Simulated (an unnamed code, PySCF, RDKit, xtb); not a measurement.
# [GaAlBSiH4]+: from the formula to a structure, part 3 of 3

Only the formula [GaAlBSiH4]+ is given (charge +1). Aim: find the structure of lowest free energy at 298.15 K, then its properties.

xtb, the unnamed code and PySCF; isolated molecules. The steps go on from the part before.

## 15. Frequencies after a tight-binding relaxation (GFN2-xTB)

start.xyz reads:

```xyz
8
c254a
Al    -0.656240     1.150146     0.235310
B      0.116235    -0.234243    -1.129949
Ga    -4.146079    -1.421178    -1.716443
Si    -1.729396     0.054200    -1.605860
H      0.908870     0.614321    -0.626234
H      0.671693    -1.284464    -1.289797
H     -1.918771     1.548400    -1.016550
H     -0.361072     2.276707     1.275595
```

Run with:

```bash
xtb start.xyz --gfn 2 --ohess tight --chrg 1
```

Log (excerpt; [...] marks lines left out):

```text
[...]
         ::                     SUMMARY                     ::
         :::::::::::::::::::::::::::::::::::::::::::::::::::::
         :: total energy              -6.845666522874 Eh    ::
         :: gradient norm              0.000083136889 Eh/a0 ::
         :: HOMO-LUMO gap              1.607368587384 eV    ::
         ::.................................................::
         :: SCC energy                -6.891175923188 Eh    ::
         :: -> isotropic ES            0.121842081818 Eh    ::
         :: -> anisotropic ES         -0.016282880503 Eh    ::
         :: -> anisotropic XC         -0.027379683320 Eh    ::
         :: -> dispersion             -0.006881613367 Eh    ::
         :: repulsion energy           0.045509400314 Eh    ::
         :: add. restraining           0.000000000000 Eh    ::
         :: total charge               1.000000000000 e     ::
         :::::::::::::::::::::::::::::::::::::::::::::::::::::
[...]
          | TOTAL ENERGY               -6.845666522867 Eh   |
          | TOTAL ENTHALPY             -6.804671542455 Eh   |
          | TOTAL FREE ENERGY          -6.846341400784 Eh   |
          | GRADIENT NORM               0.000083107687 Eh/α |
[...]
```

## 16. Electronic excitations (TD-CAM-B3LYP/def2-SVPD)

An in-house driver calls PySCF's response routines at TD-CAM-B3LYP/def2-SVPD; it has no typed input.

Log:

```text
coarse grid: 35248 points
cycle   1  E = -2483.3403731712  dE = -1.018e-01  |g| = 4.653e-01  |ddm| = 3.007e+00
cycle   2  E = -2483.3565742199  dE = -1.620e-02  |g| = 4.879e-01  |ddm| = 1.512e+00
cycle   3  E = -2483.3992338876  dE = -4.266e-02  |g| = 2.684e-02  |ddm| = 6.306e-01
cycle   4  E = -2483.3996326049  dE = -3.987e-04  |g| = 1.095e-02  |ddm| = 1.332e-01
cycle   5  E = -2483.3996951583  dE = -6.255e-05  |g| = 4.061e-03  |ddm| = 3.213e-02
cycle   6  E = -2483.3997045175  dE = -9.359e-06  |g| = 1.206e-03  |ddm| = 1.379e-02
final grid: 69808 points
cycle   7  E = -2483.3997085746  dE = -6.237e-07  |g| = 1.110e-03  |ddm| = 5.715e-03
cycle   8  E = -2483.3997086478  dE = -7.322e-08  |g| = 1.138e-03  |ddm| = 4.559e-03
cycle   9  E = -2483.3997091215  dE = -4.737e-07  |g| = 8.496e-05  |ddm| = 2.389e-03
cycle  10  E = -2483.3997091316  dE = -1.004e-08  |g| = 5.662e-05  |ddm| = 3.748e-04
cycle  11  E = -2483.3997091344  dE = -2.812e-09  |g| = 8.656e-06  |ddm| = 2.446e-04
cycle  12  E = -2483.3997091344  dE = -4.547e-11  |g| = 2.778e-06  |ddm| = 2.705e-05
converged SCF energy = -2483.3997091344

Static polarisability (au): isotropic 114.397, principal 78.949 95.027 169.215

Singlet excitations
state   eV       nm        f      main configurations
  1   3.2350    383.3   0.05640   H->L 0.74, H->L+1 0.11, H-1->L 0.11
  2   3.4130    363.3   0.01016   H->L+1 0.75, H-1->L+1 0.11
  3   4.1119    301.5   0.04182   H-1->L 0.51, H-1->L+1 0.29
  4   4.1626    297.9   0.01203   H-1->L+1 0.31, H-1->L 0.29, H->L+2 0.23
  5   4.3495    285.1   0.13199   H->L+2 0.61, H-1->L+1 0.22
  6   4.6531    266.5   0.10295   H->L+3 0.87
  7   5.0675    244.7   0.01291   H-1->L+2 0.53, H->L+4 0.32
  8   5.3948    229.8   0.04544   H->L+5 0.40, H-1->L+3 0.25, H-1->L+2 0.18

Triplet excitations (Tamm-Dancoff, eV): 2.3459 2.7579 2.9473
```

The roots found:

| excited state | energy (eV) | strength |
| --- | --- | --- |
| 1 | 3.235 | 0.0564 |
| 2 | 3.413 | 0.0102 |
| 3 | 4.112 | 0.0418 |
| 4 | 4.163 | 0.0120 |
| 5 | 4.349 | 0.1320 |
| 6 | 4.653 | 0.1029 |
| 7 | 5.067 | 0.0129 |
| 8 | 5.395 | 0.0454 |

## 17. NMR shieldings (GIAO PBE0/pcSseg-1)

An in-house driver calls PySCF's response routines at GIAO PBE0/pcSseg-1; it has no typed input.

Log:

```text
coarse grid: 35248 points
cycle   1  E = -2482.8744478826  dE = -1.587e-01  |g| = 9.357e-01  |ddm| = 2.815e+00
cycle   2  E = -2482.7864032516  dE =  8.804e-02  |g| = 1.089e+00  |ddm| = 2.019e+00
cycle   3  E = -2482.9768185246  dE = -1.904e-01  |g| = 1.181e-01  |ddm| = 1.181e+00
cycle   4  E = -2482.9807882650  dE = -3.970e-03  |g| = 6.998e-02  |ddm| = 2.748e-01
cycle   5  E = -2482.9825347717  dE = -1.747e-03  |g| = 1.064e-02  |ddm| = 1.033e-01
cycle   6  E = -2482.9825717052  dE = -3.693e-05  |g| = 2.708e-03  |ddm| = 2.171e-02
cycle   7  E = -2482.9825744606  dE = -2.755e-06  |g| = 1.137e-03  |ddm| = 7.182e-03
final grid: 69808 points
cycle   8  E = -2482.9825887318  dE =  3.233e-07  |g| = 1.439e-03  |ddm| = 4.329e-03
cycle   9  E = -2482.9825879785  dE =  7.532e-07  |g| = 1.958e-03  |ddm| = 5.879e-03
cycle  10  E = -2482.9825895895  dE = -1.611e-06  |g| = 7.233e-05  |ddm| = 3.480e-03
cycle  11  E = -2482.9825895910  dE = -1.489e-09  |g| = 1.943e-05  |ddm| = 1.284e-04
cycle  12  E = -2482.9825895911  dE = -1.401e-10  |g| = 5.368e-06  |ddm| = 3.506e-05
converged SCF energy = -2482.9825895911

GIAO shielding tensors (ppm)
atom      isotropic    diamagn.    paramagn.     s11        s22        s33       span
  0 Al     388.634     797.069    -408.434    226.801    280.012    659.090    432.289
  1 B       59.219     199.482    -140.263    -50.474     71.433    156.697    207.170
  2 Ga    1844.291    2632.922    -788.631   1425.045   1503.895   2603.934   1178.889
  3 Si     325.247     879.699    -554.453    -40.617    449.965    566.392    607.008
  4 H       24.032      31.439      -7.406     14.189     27.122     30.786     16.597
  5 H       24.225      27.773      -3.548     19.881     24.972     27.821      7.940
  6 H       27.072      28.249      -1.177     23.544     27.960     29.711      6.167
  7 H       25.465      27.120      -1.655     22.137     22.544     31.714      9.577
```

Isotropic shieldings (absolute, not shifts):

```
atoms  shielding (ppm)
  Al1            388.6
   B2             59.2
  Ga3           1844.3
  Si4            325.2
   H5            24.03
   H6            24.22
   H7            27.07
   H8            25.47
```

## 18. One electron fewer at the same geometry (PBE0/def2-TZVPD)

input.yaml reads:

```yaml
crystal:
  periodic: [false, false, false]
  atoms:
    - {symbol: Al, position_ang: [-0.656240, 1.150146, 0.235310]}
    - {symbol: B, position_ang: [0.116235, -0.234243, -1.129949]}
    - {symbol: Ga, position_ang: [-4.146079, -1.421178, -1.716443]}
    - {symbol: Si, position_ang: [-1.729396, 0.054200, -1.605860]}
    - {symbol: H, position_ang: [0.908870, 0.614321, -0.626234]}
    - {symbol: H, position_ang: [0.671693, -1.284464, -1.289797]}
    - {symbol: H, position_ang: [-1.918771, 1.548400, -1.016550]}
    - {symbol: H, position_ang: [-0.361072, 2.276707, 1.275595]}
basis:
  gaussian: {orbitals: def2-TZVPD}
total_charge: 2
magnetization: {spin_polarized: true, initial_magnetization: 1}
hamiltonian: {xc: {name: PBE0}}
```

Run with:

```bash
dft run input.yaml --threads 2 --pin off --max-ram 4350MiB --events-out events.jsonl --progress --plain --runs-dir runs
```

Log (excerpt; [...] marks lines left out):

```text
Warning: RAYON_NUM_THREADS=2 ignored (pool sized by the plan → 2); use --threads N
[... 2 set-up lines as earlier in the session ...]
[...]
1383 factors; their error is unknown
[...]
mean field -67559.72546467 eV, -2482.7741171998 hartree, gradient 4.3e-5 eV, S^2 0.772758; 2 other end points of the search recorded, 0 dependent functions left out
reference -67559.72550131 eV, -2482.7741185464 hartree; 33, 32 occupied and 180, 181 virtual orbitals, 1383 factors
Total energy: -67559.72550131 eV, -2482.7741185464 hartree
```

Run time: 9.6 s. Hardware: 2 threads of Intel Xeon 6975P-C (Granite Rapids), shared host; peak memory 0.82 GiB.

Difference from the parent: 12.66 eV.

## 19. One electron more at the same geometry (PBE0/def2-TZVPD)

input.yaml reads:

```yaml
crystal:
  periodic: [false, false, false]
  atoms:
    - symbol: Al
      position_ang: [-0.656240, 1.150146, 0.235310]
    - symbol: B
      position_ang: [0.116235, -0.234243, -1.129949]
    - symbol: Ga
      position_ang: [-4.146079, -1.421178, -1.716443]
    - symbol: Si
      position_ang: [-1.729396, 0.054200, -1.605860]
    - symbol: H
      position_ang: [0.908870, 0.614321, -0.626234]
    - symbol: H
      position_ang: [0.671693, -1.284464, -1.289797]
    - symbol: H
      position_ang: [-1.918771, 1.548400, -1.016550]
    - symbol: H
      position_ang: [-0.361072, 2.276707, 1.275595]
basis:
  gaussian:
    orbitals: def2-TZVPD
magnetization:
  spin_polarized: true
  initial_magnetization: 1
hamiltonian:
  xc: pbe0
scf:
  lower_state_search: off
```

Run with:

```bash
dft run input.yaml --threads 2 --pin off --max-ram 4350MiB --events-out events.jsonl --progress --plain --runs-dir runs
```

Log (excerpt; [...] marks lines left out):

```text
Warning: RAYON_NUM_THREADS=2 ignored (pool sized by the plan → 2); use --threads N
[... 2 set-up lines as earlier in the session ...]
[...]
1383 factors; their error is unknown
[...]
mean field -67577.76105622 eV, -2483.4369129644 hartree, gradient 8.7e-6 eV, S^2 0.761650; 0 other end points of the search recorded, 0 dependent functions left out
reference -67577.76109961 eV, -2483.4369145589 hartree; 34, 33 occupied and 179, 180 virtual orbitals, 1383 factors
Total energy: -67577.76109961 eV, -2483.4369145589 hartree
Checks for a lower state left out: stability, starts, cluster_reference, orbital_swaps, neighbouring_geometries, increment
```

Wall time 6 s (2 threads of Intel Xeon 6975P-C (Granite Rapids), shared host); peak memory 0.72 GiB.

Parent less the species with the added electron: 5.37 eV.

## 20. The triplet at the same geometry (PBE0/def2-TZVPD)

input.yaml reads:

```yaml
crystal:
  periodic: [false, false, false]
  atoms:
    - {symbol: Al, position_ang: [-0.656240, 1.150146, 0.235310]}
    - {symbol: B, position_ang: [0.116235, -0.234243, -1.129949]}
    - {symbol: Ga, position_ang: [-4.146079, -1.421178, -1.716443]}
    - {symbol: Si, position_ang: [-1.729396, 0.054200, -1.605860]}
    - {symbol: H, position_ang: [0.908870, 0.614321, -0.626234]}
    - {symbol: H, position_ang: [0.671693, -1.284464, -1.289797]}
    - {symbol: H, position_ang: [-1.918771, 1.548400, -1.016550]}
    - {symbol: H, position_ang: [-0.361072, 2.276707, 1.275595]}
basis:
  gaussian:
    orbitals: def2-TZVPD
total_charge: 1
magnetization:
  spin_polarized: true
  initial_magnetization: 2
hamiltonian:
  xc: pbe0
```

Run with:

```bash
dft run input.yaml --threads 2 --pin off --max-ram 4350MiB --events-out events.jsonl --progress --plain --runs-dir runs
```

Log (excerpt; [...] marks lines left out):

```text
Warning: RAYON_NUM_THREADS=2 ignored (pool sized by the plan → 2); use --threads N
[... 2 set-up lines as earlier in the session ...]
[...]
1383 factors; their error is unknown
[...]
mean field -67570.12880854 eV, -2483.1564330357 hartree, gradient 2.2e-5 eV, S^2 2.010855; 4 other end points of the search recorded, 0 dependent functions left out
reference -67570.12884854 eV, -2483.1564345057 hartree; 34, 32 occupied and 179, 181 virtual orbitals, 1383 factors
Total energy: -67570.12884854 eV, -2483.1564345057 hartree
```

It took 14 s on 2 threads of Intel Xeon 6975P-C (Granite Rapids), shared host; peak memory 0.86 GiB.

It lies 2.26 eV above the singlet.

## 21. Summary of results

The summary covers parts 1 to 3.

```
                                                       quantity                                                                                 value
                                         lowest structure found                                          [Ga][Si]12[H][AlH]13[H][BH]32 ‡, singlet, C1
                                                  next finalist                               [Al][BH3][SiH][Ga] ‡, singlet, 3.9 kcal/mol higher in G
                      share at equilibrium, among the finalists                                                                                99.9 %
                                                         funnel  133 starts, 89 minima at GFN2-xTB, 15 screening runs, 4 rescued, 6 relaxed, 3 ranked
harmonic wavenumbers, lowest and highest (PBE0-D3(BJ)/def2-SVP)                                                                      41 and 2712 cm⁻¹
                            rotational constants, same geometry                                                         0.2784, 0.02856, 0.02688 cm⁻¹
                                  HOMO energy (PBE0/def2-TZVPD)                                                                             -10.98 eV
                                  LUMO energy (PBE0/def2-TZVPD)                                                                              -6.88 eV
                                HOMO–LUMO gap (PBE0/def2-TZVPD)                                                                               4.10 eV
                     lowest excitation (TD-CAM-B3LYP/def2-SVPD)                                                                   3.23 eV (f = 0.056)
                   strongest of the states computed, same level                                                                   4.35 eV (f = 0.132)
            lowest triplet excitation, same level, Tamm-Dancoff                                                                               2.35 eV
                                     vertical ionisation energy                                                                              12.66 eV
                 vertical recombination energy (electron added)                                                                               5.37 eV
                                  vertical triplet less singlet                                                                              +2.26 eV
```

What this shows: The lowest structure found is `[Ga][Si]12[H][AlH]13[H][BH]32` ‡. Among the finalists first place is clear (3.9 kcal/mol); structures outside the list aren't covered. PBE0-D3(BJ)/def2-SVP and MP2/def2-SVP already put its bonding pattern lowest among the structures in one piece; HF/def2-SVP favours the singlet [Al][BH3][SiH][Ga] ‡. Lowest found is not proven lowest: the search is finite, and each finalist counts with one conformer. Patterns outside the rules of the enumeration were met only by chance.

‡ marks the bonded skeleton alone, with all bonds drawn single: no Lewis structure was assigned that passes a check against the bond lengths.
